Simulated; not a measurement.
# Ti3CN3: the cost of one run

Program: an electronic-structure code. Level of theory: DFT PBE, scalar-relativistic, plane waves, PAW. These are calculated values, not measurements.

7 further runs of the same task are left out: 1 for a known fault of the program, 1 that didn't finish, 5 set aside as unsound or not needed.

### 1 The starting structure

The structure is cubic, space group Fm-3m (No. 225). The conventional cell has a = 4.247 Å, b = 4.247 Å, c = 4.247 Å, α = 90.00°, β = 90.00°, γ = 90.00°. Ti (site symmetry m-3m) is surrounded by 6 N at 2.12 Å. Around N (site symmetry m-3m) lie 6 Ti at 2.12 Å.

Structure file:

```xyz
2
Lattice="0.0000 2.1233 2.1233 2.1233 0.0000 2.1233 2.1233 2.1233 0.0000" Properties=species:S:1:pos:R:3 pbc="T T T"
Ti    0.0000    0.0000    0.0000
N     2.1233    2.1233    2.1233
```

It is the result of an earlier relaxation at this level (volume 9.57 Å³/atom; gap on the mesh: none (metal)).

### 2 Setting up the map

Atoms count from 1 in the order of the input.

C is moved over the surface cell; relaxed at each place: the height of the adsorbate's atoms; substrate rigid; the origin of the map has the adsorbate above N6.

First coordinate, position of C7 along the first surface vector, from above N6: 8 values from 0.000 to 0.875, periodic. Second coordinate, position of C7 along the second surface vector, from above N6: 8 values from 0.000 to 0.875, periodic.

Relaxed at each point: the height of the adsorbate's atoms; substrate rigid. Points are written as (first, second).

The two vectors of the plane (Å): (3.003, 0.000, 0.000); (0.000, 3.003, 0.000).

### 3 The run at (0/8, 0/8) of the map's two axes

input.yaml reads:

```yaml
crystal:
  lattice:
    - [3.0028555063, 0.0, 0.0]
    - [0.0, 3.0028555063, 0.0]
    - [0.0, 0.0, 19.7584944394]
  atoms:
    - { symbol: Ti, position: [0.5, 0.5, 0.2024445745] }
    - { symbol: "N", position: [0.0, 0.0, 0.2024445745] }
    - { symbol: Ti, position: [0.0, 0.0, 0.3072496205] }
    - { symbol: "N", position: [0.5, 0.5, 0.3055678855] }
    - { symbol: Ti, position: [0.5, 0.5, 0.4076776406] }
    - { symbol: "N", position: [0.0, 0.0, 0.4179718482] }
    - { symbol: C, position: [0.0, 0.0, 0.4928763408] }
basis:
  ecutwfc: 420
kpoints:
  mp_grid: { grid: [9, 9, 1] }
hamiltonian:
  xc: pbe
  pseudopotentials: { kind: paw, paw: { folder: soft_1 } }
scf:
  occupations: { method: gaussian, width: 0.1 }
output:
  forces: true
  eigenvalues: true
relax:
  adjacent_minimum: "off"
  f_tol: 0.025
  max_steps: 16
  constraints: [{ sites: [0, 1, 2, 3, 4, 5] }, { sites: [6], fix: xy }]
efield:
  axis: 3
  dipole_correction: true
  ramp_width: 0.04
```

Command:

```
$ dft run input.yaml --threads 2 --pin off --max-ram 6144MiB --backend cpu --events-out ev --progress --plain --runs-dir out
```

What time and memory should one allow on 2 threads of Intel Xeon 6975P-C (Granite Rapids), shared host?

About 16 s, with a peak of 0.51 GiB.
